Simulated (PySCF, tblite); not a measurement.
**C5H14BP: geometry, infrared bands and NMR shifts**

What infrared bands and NMR shifts should C5H14BP (`[BH3-][P@+]1(C)C[C@H]1CC`) show?

Computed with tblite 0.8.0 and PySCF 2.14.0, with density-fitted response routines of our own, on a single molecule in the gas phase. Atoms are numbered from 0 throughout.

## 1. Starting geometry

21 atoms, charge 0, multiplicity 1; geometry from: force field or distance geometry start.

Bonds of the start (Å): B0–P1 1.89, P1–C2 1.80, P1–C3 1.85, C3–C4 1.46, C4–C5 1.53, C5–C6 1.53, C4–P1 1.86, B0–H7 1.20, B0–H8 1.19, B0–H9 1.19, C2–H10 1.10, C2–H11 1.12, C2–H12 1.11, C3–H13 1.12, C3–H14 1.10, C4–H15 1.11, C5–H16 1.11, C5–H17 1.11, C6–H18 1.11, C6–H19 1.11, C6–H20 1.11.

## 2. Geometry optimisation with GFN2-xTB

What the job is given:

```
{"job": {"kind": "relax", "xc": "GFN2-xTB", "basis": "xTB"}, "charge": 0, "multiplicity": 1}
B     -2.456800    -0.412300     1.127200
P     -0.923400     0.156100     0.181200
C     -1.021500     1.687600    -0.762500
C     -0.474600    -1.195800    -1.001200
C      0.528500    -0.991000     0.042100
C      1.820500    -0.313300    -0.432400
C      2.526300     0.375200     0.734900
H     -2.803900     0.457200     1.878200
H     -3.334100    -0.638700     0.352100
H     -2.222500    -1.397400     1.752000
H     -0.019500     2.080600    -0.982400
H     -1.594600     2.443500    -0.176000
H     -1.571100     1.500900    -1.708300
H     -1.072400    -2.126500    -0.859300
H     -0.229100    -0.828000    -2.009700
H      0.580800    -1.766000     0.838400
H      2.500600    -1.089500    -0.840200
H      1.642100     0.427900    -1.232700
H      3.476800     0.827600     0.394700
H      1.887700     1.177900     1.161600
H      2.751100    -0.359100     1.541600
```

Started as:

```bash
> OMP_NUM_THREADS=1 python probes_run.py task.json out
```

One launch serves the whole session: the jobs run in the order shown.

Log:

```text
step      E/eV     max force
  0    -586.31244    2.062
  1    -586.53213    1.196
  2    -586.64876    0.684
  3    -586.71060    0.670
  4    -586.74999    0.389
  5    -586.76954    0.320
  6    -586.78069    0.251
  7    -586.79145    0.272
  8    -586.80260    0.281
  9    -586.81401    0.203
 10    -586.82305    0.193
 11    -586.82916    0.172
 12    -586.83427    0.131
 13    -586.83977    0.147
 14    -586.84551    0.152
 15    -586.85083    0.201
 16    -586.85507    0.165
 17    -586.85830    0.123
 18    -586.86064    0.103
 19    -586.86221    0.097
 20    -586.86337    0.096
 21    -586.86439    0.077
 22    -586.86546    0.074
 23    -586.86669    0.074
 24    -586.86800    0.083
 25    -586.86920    0.072
 26    -586.87035    0.095
 27    -586.87164    0.109
 28    -586.87324    0.115
 29    -586.87503    0.116
 30    -586.87642    0.067
 31    -586.87720    0.058
 32    -586.87770    0.053
 33    -586.87820    0.063
 34    -586.87871    0.052
 35    -586.87914    0.057
 36    -586.87945    0.047
 37    -586.87974    0.040
 38    -586.88011    0.048
 39    -586.88067    0.061
 40    -586.88146    0.087
 41    -586.88248    0.091
 42    -586.88359    0.075
 43    -586.88478    0.075
 44    -586.88613    0.088
 45    -586.88772    0.100
 46    -586.88943    0.098
 47    -586.89094    0.066
 48    -586.89214    0.067
 49    -586.89318    0.085
 50    -586.89419    0.081
 51    -586.89509    0.057
 52    -586.89527    0.088
 53    -586.89614    0.065
 54    -586.89650    0.058
 55    -586.89742    0.049
 56    -586.89771    0.051
 57    -586.89802    0.039
 58    -586.89820    0.030
 59    -586.89855    0.037
 60    -586.89901    0.055
 61    -586.89956    0.056
 62    -586.89997    0.047
 63    -586.90029    0.047
 64    -586.90064    0.053
 65    -586.90104    0.057
 66    -586.90137    0.059
 67    -586.90163    0.032
 68    -586.90181    0.033
 69    -586.90198    0.035
 70    -586.90219    0.040
 71    -586.90237    0.035
 72    -586.90248    0.020
 73    -586.90255    0.023
 74    -586.90261    0.020
 75    -586.90267    0.022
 76    -586.90272    0.017
 77    -586.90277    0.021
 78    -586.90286    0.031
 79    -586.90300    0.039
 80    -586.90320    0.039
 81    -586.90342    0.032
 82    -586.90363    0.037
 83    -586.90385    0.038
 84    -586.90411    0.049
 85    -586.90445    0.050
 86    -586.90483    0.041
 87    -586.90524    0.034
 88    -586.90571    0.039
 89    -586.90627    0.043
 90    -586.90687    0.042
 91    -586.90735    0.050
 92    -586.90781    0.046
 93    -586.90735    0.151
 94    -586.90848    0.047
 95    -586.90867    0.036
 96    -586.90897    0.030
 97    -586.90908    0.029
 98    -586.90928    0.032
 99    -586.90941    0.026
100    -586.90960    0.018
101    -586.90971    0.018
102    -586.90979    0.018
103    -586.90987    0.020
104    -586.90996    0.022
105    -586.91004    0.022
106    -586.91012    0.022
107    -586.91022    0.024
108    -586.91038    0.029
109    -586.91068    0.036
110    -586.91096    0.035
111    -586.91129    0.036
112    -586.91169    0.044
113    -586.91220    0.047
114    -586.91246    0.100
115    -586.91297    0.090
116    -586.91336    0.032
117    -586.91358    0.028
118    -586.91393    0.028
119    -586.91410    0.025
120    -586.91426    0.018
121    -586.91432    0.016
122    -586.91436    0.016
123    -586.91440    0.015
124    -586.91443    0.013
125    -586.91447    0.013
126    -586.91450    0.014
127    -586.91454    0.015
128    -586.91461    0.021
129    -586.91469    0.025
130    -586.91478    0.024
131    -586.91486    0.016
132    -586.91493    0.020
133    -586.91500    0.018
134    -586.91507    0.017
135    -586.91514    0.014
136    -586.91519    0.014
137    -586.91524    0.020
138    -586.91531    0.019
139    -586.91539    0.021
140    -586.91548    0.016
141    -586.91556    0.014
142    -586.91563    0.016
143    -586.91567    0.012
144    -586.91570    0.011
145    -586.91572    0.010
```

Step by step: (not every step is listed)

```csv
step,energy from step 0 (eV),largest force (eV/Å)
0,0.0000,2.0621
1,-0.2197,1.1955
2,-0.3363,0.6845
3,-0.3982,0.6701
4,-0.4375,0.3890
5,-0.4571,0.3200
6,-0.4683,0.2515
7,-0.4790,0.2719
8,-0.4902,0.2808
21,-0.5519,0.0765
34,-0.5663,0.0524
47,-0.5785,0.0657
60,-0.5866,0.0547
73,-0.5901,0.0235
86,-0.5924,0.0410
99,-0.5970,0.0257
112,-0.5992,0.0436
125,-0.6020,0.0126
138,-0.6029,0.0194
140,-0.6030,0.0164
141,-0.6031,0.0144
142,-0.6032,0.0157
143,-0.6032,0.0121
144,-0.6033,0.0112
145,-0.6033,0.0097
```

Distances of close pairs at the start and the end, largest changes first:

```csv
bond,before (Å),after (Å),change (Å)
C3–C4,1.462,1.525,+0.063
B0–P1,1.889,1.947,+0.057
P1–C2,1.802,1.842,+0.041
C3–H13,1.115,1.082,-0.033
C6–H20,1.114,1.087,-0.026
C2–H11,1.115,1.089,-0.026
C4–H15,1.112,1.087,-0.025
C4–C5,1.534,1.509,-0.025
```

The end geometry stands in the next job.

## 3. Harmonic vibrations with GFN2-xTB

What the job is given:

```
{"job": {"kind": "ir", "xc": "GFN2-xTB", "basis": "xTB"}, "charge": 0, "multiplicity": 1}
B     -2.521319    -0.408618     1.291705
P     -1.092734    -0.063141     0.015281
C     -0.902756     1.570887    -0.814035
C     -0.463997    -1.286608    -1.189621
C      0.512709    -0.946083    -0.069632
C      1.836878    -0.288548    -0.373663
C      2.334075     0.534047     0.809893
H     -2.341136     0.371988     2.170343
H     -3.518157    -0.207679     0.673792
H     -2.356967    -1.543541     1.602853
H     -0.071264     1.592935    -1.511872
H     -0.763693     2.333307    -0.048939
H     -1.830491     1.785255    -1.343262
H     -0.900459    -2.276440    -1.187358
H     -0.203650    -0.936874    -2.180516
H      0.593528    -1.712018     0.698081
H      2.567326    -1.068388    -0.609236
H      1.751155     0.350899    -1.254055
H      3.286215     1.005698     0.578174
H      1.610475     1.308584     1.057215
H      2.465343    -0.098719     1.684381
```

Log:

```text
mode    cm-1     km/mol
  1      60.3      0.04
  2      66.5      4.61
  3      93.9      0.43
  4     110.0      3.81
  5     137.8      0.03
  6     160.5      0.27
  7     181.8      0.13
  8     227.7      0.79
  9     253.1      1.34
 10     371.0      0.41
 11     417.8      0.67
 12     478.1      4.06
 13     665.3     15.81
 14     702.7     15.83
 15     729.5      1.41
 16     734.3     20.58
 17     773.6     20.54
 18     808.8     25.31
 19     826.9      6.73
 20     855.4     14.64
 21     866.6     23.42
 22     903.2     71.74
 23     957.7      2.73
 24    1005.1     10.59
 25    1021.0      9.97
 26    1060.0     11.29
 27    1074.8    213.87
 28    1100.2      3.58
 29    1135.7      2.60
 30    1182.5      8.78
 31    1197.9     31.43
 32    1212.1     34.35
 33    1239.4      1.06
 34    1289.8      1.96
 35    1309.5      3.13
 36    1345.0      3.79
 37    1405.8      1.18
 38    1412.9      3.52
 39    1423.0      1.95
 40    1446.3      4.98
 41    1491.2      0.22
 42    1494.6      3.64
 43    1502.2      2.79
 44    2449.7    181.69
 45    2461.1    162.47
 46    2466.6    148.97
 47    2948.1     43.40
 48    2981.7     20.94
 49    2994.2     22.53
 50    2999.7      7.64
 51    3005.5      2.96
 52    3026.7     39.49
 53    3031.6      5.23
 54    3036.8     42.70
 55    3042.5     11.78
 56    3043.7     27.52
 57    3062.0     18.25
```

The strongest bands and the atoms that carry them (share of the mass-weighted mode):

```csv
cm⁻¹,km/mol,atoms
903,71.7,"H14 24 %, H10 15 %, H11 14 %"
1075,213.9,"H9 28 %, H7 27 %, H8 27 %, B0 14 %"
2450,181.7,H8 83 %
2461,162.5,"H7 84 %, H8 10 %"
2467,149.0,H9 93 %
2948,43.4,H16 85 %
3027,39.5,H19 89 %
3037,42.7,H18 85 %
```

## 4. NMR shieldings: PBE0/pcSseg-1

The job, as its differences from that of step 3:

```diff
@@ -1,2 +1,2 @@
-{"job": {"kind": "ir", "xc": "GFN2-xTB", "basis": "xTB"}, "charge": 0, "multiplicity": 1}
+{"job": {"kind": "nmr", "xc": "PBE0", "basis": "pcSseg-1"}, "charge": 0, "multiplicity": 1}
 B     -2.521319    -0.408618     1.291705
```

With the program's defaults for keys left out, this is: GIAO PBE0/pcSseg-1 NMR shielding, non-relativistic, gas phase.

Log:

```text
coarse grid: 16824 points
cycle   1  E = -564.5574414397  dE =  6.142e-01  |g| = 4.922e-01  |ddm| = 3.900e+00
cycle   2  E = -564.5657680976  dE = -8.327e-03  |g| = 4.789e-01  |ddm| = 1.062e+00
cycle   3  E = -564.6315869925  dE = -6.582e-02  |g| = 4.199e-02  |ddm| = 5.016e-01
cycle   4  E = -564.6319160170  dE = -3.290e-04  |g| = 2.478e-02  |ddm| = 8.468e-02
cycle   5  E = -564.6320926590  dE = -1.766e-04  |g| = 5.880e-03  |ddm| = 3.340e-02
cycle   6  E = -564.6321008928  dE = -8.234e-06  |g| = 1.493e-03  |ddm| = 6.716e-03
final grid: 154384 points
cycle   7  E = -564.6752009305  dE = -5.132e-05  |g| = 9.408e-03  |ddm| = 3.459e-02
cycle   8  E = -564.6751948345  dE =  6.096e-06  |g| = 1.074e-02  |ddm| = 1.682e-02
cycle   9  E = -564.6752240148  dE = -2.918e-05  |g| = 1.042e-03  |ddm| = 9.595e-03
cycle  10  E = -564.6752243296  dE = -3.147e-07  |g| = 2.488e-04  |ddm| = 1.541e-03
cycle  11  E = -564.6752243442  dE = -1.465e-08  |g| = 8.879e-05  |ddm| = 3.101e-04
cycle  12  E = -564.6752243464  dE = -2.140e-09  |g| = 1.504e-05  |ddm| = 1.100e-04
cycle  13  E = -564.6752243464  dE = -5.798e-11  |g| = 4.308e-06  |ddm| = 2.068e-05
converged SCF energy = -564.6752243464

GIAO shielding tensors (ppm)
atom      isotropic    diamagn.    paramagn.     s11        s22        s33       span
  0 B      147.546     189.009     -41.462    135.239    144.035    163.366     28.128
  1 P      478.911     968.910    -490.000    298.015    331.162    807.556    509.542
  2 C      179.116     254.944     -75.828    163.410    175.947    197.992     34.582
  3 C      169.350     260.015     -90.666    143.843    166.186    198.021     54.178
  4 C      157.419     258.379    -100.960    122.469    158.855    190.934     68.465
  5 C      158.255     247.502     -89.247    143.499    156.431    174.835     31.335
  6 C      168.577     248.118     -79.541    153.345    165.205    187.182     33.837
  7 H       30.459      29.345       1.114     26.554     29.156     35.667      9.112
  8 H       30.424      28.947       1.477     26.404     28.877     35.990      9.585
  9 H       31.400      29.914       1.487     27.006     29.356     37.838     10.832
 10 H       31.198      33.185      -1.987     24.972     30.498     38.124     13.151
 11 H       30.420      31.508      -1.088     26.018     27.517     37.724     11.705
 12 H       30.225      29.892       0.333     25.268     27.442     37.966     12.698
 13 H       30.343      32.722      -2.379     24.969     25.948     40.110     15.141
 14 H       31.122      34.041      -2.919     25.967     28.559     38.840     12.872
 15 H       30.188      34.825      -4.637     24.004     28.556     38.003     13.998
 16 H       29.393      30.208      -0.815     23.878     27.980     36.321     12.443
 17 H       30.827      33.121      -2.294     26.404     30.552     35.523      9.119
 18 H       30.477      28.540       1.937     25.696     27.043     38.693     12.997
 19 H       30.797      32.157      -1.360     25.517     31.901     34.973      9.456
 20 H       30.392      30.301       0.091     26.569     28.048     36.558      9.989
```

It took 25 s on 1 thread of Arm Neoverse V2, shared host; peak memory 0.87 GiB.

Shifts follow as δ = σ(reference) − σ, with reference shieldings (ppm) from runs at the same level and on the same kind of geometry: 1H TMS 31.72, 13C TMS 186.9, 31P H3PO4 318.4, 11B BF3·OEt2 100.1. The references are single molecules in the gas phase, so shifts against H2O, NH3, PH3, H3PO4 or CFCl3 are not on the usual liquid scales and can be off by tens of ppm. Atoms listed in one row are averaged.

```csv
atoms,environment,σ (ppm),δ (ppm),δ scaled to CDCl3
C4,three-membered-ring carbon,157.4,29.5,26.9
C5,sp3 CH2,158.3,28.7,26.1
C6,methyl carbon,168.6,18.3,16.0
C3,three-membered-ring carbon,169.3,17.6,15.2
C2,methyl carbon bonded to P,179.1,7.8,5.7
H16,hydrogen on an sp3 CH2,29.39,2.32,2.30
H15,hydrogen on a three-membered-ring carbon,30.19,1.53,1.55
H13,hydrogen on a three-membered-ring carbon,30.34,1.37,1.40
"H18, H19, H20",hydrogen on a methyl carbon,30.56,1.16,1.20
"H10, H11, H12",hydrogen on a methyl carbon bonded to P,30.61,1.10,1.14
"H7, H8, H9",hydrogen on a boron bonded to P,30.76,0.96,–
H17,hydrogen on an sp3 CH2,30.83,0.89,0.94
H14,hydrogen on a three-membered-ring carbon,31.12,0.60,0.67
B0,"boron bonded to P, 3 H",147.5,-47.5,–
P1,"phosphorus bonded to 3 C, B, in a 3-membered ring",478.9,-160.5,–
```

The scaled column applies a straight-line fit of computed shieldings to shifts measured in CDCl3 (root-mean-square error 0.16 ppm for H, 1.9 ppm for C).

Charges from the same density, by scheme (e):

```csv
atoms,Mulliken,IAO,Hirshfeld,ESP fit
B0,-0.14,-0.65,-0.15,-0.31
P1,0.31,0.93,0.35,0.54
C2,-0.46,-0.62,-0.14,-0.61
C3,-0.30,-0.46,-0.11,-0.55
C4,-0.42,-0.28,-0.05,-0.14
C5,-0.18,-0.24,-0.06,0.08
C6,-0.27,-0.41,-0.12,-0.41
```

Mayer bond orders: B0–P1 0.80, P1–C2 0.99, P1–C3 0.92, C3–C4 0.92, C4–C5 1.00, C5–C6 1.05, C4–P1 0.90.

Ring of atoms P1, C3, C4: NICS(0) -34.7, NICS(1) -8.5, NICS(1)zz -18.7 ppm (means of both faces).

In rings of three or four atoms NICS is ruled by the nearby σ bonds, so it says little on aromaticity.

## 5. Results

| quantity | value |
| --- | --- |
| strongest single infrared mode (GFN2-xTB) | 1075 cm⁻¹, 214 km/mol |
| zero-point energy (GFN2-xTB) | 110.5 kcal/mol |
| 13C shifts against TMS (PBE0/pcSseg-1) | 29.5, 28.7, 18.3, 17.6, 7.8 ppm |
| 1H shifts against TMS (PBE0/pcSseg-1, means over atoms taken as alike) | 2.32, 1.53, 1.37, 1.16, 1.10, 0.96, 0.89, 0.60 ppm |
| 11B shifts against BF3·OEt2 (PBE0/pcSseg-1) | -47.5 ppm |
| 31P shifts against H3PO4 (PBE0/pcSseg-1) | -160.5 ppm |

The optimisation took 145 steps and gained 0.603 eV; among the close pairs (by a distance rule), C3–C4 changed most, from 1.462 to 1.525 Å. No mode is imaginary among the 57: a minimum at this level. The strongest single mode, at 1075 cm⁻¹, moves mainly H9, H7 and H8. Unscaled tight-binding wavenumbers are off by several per cent, some by more. Its intensities can rank the bands wrongly. At PBE0/pcSseg-1: The largest span, 510 ppm, is at P1, where the paramagnetic term is -490 ppm.
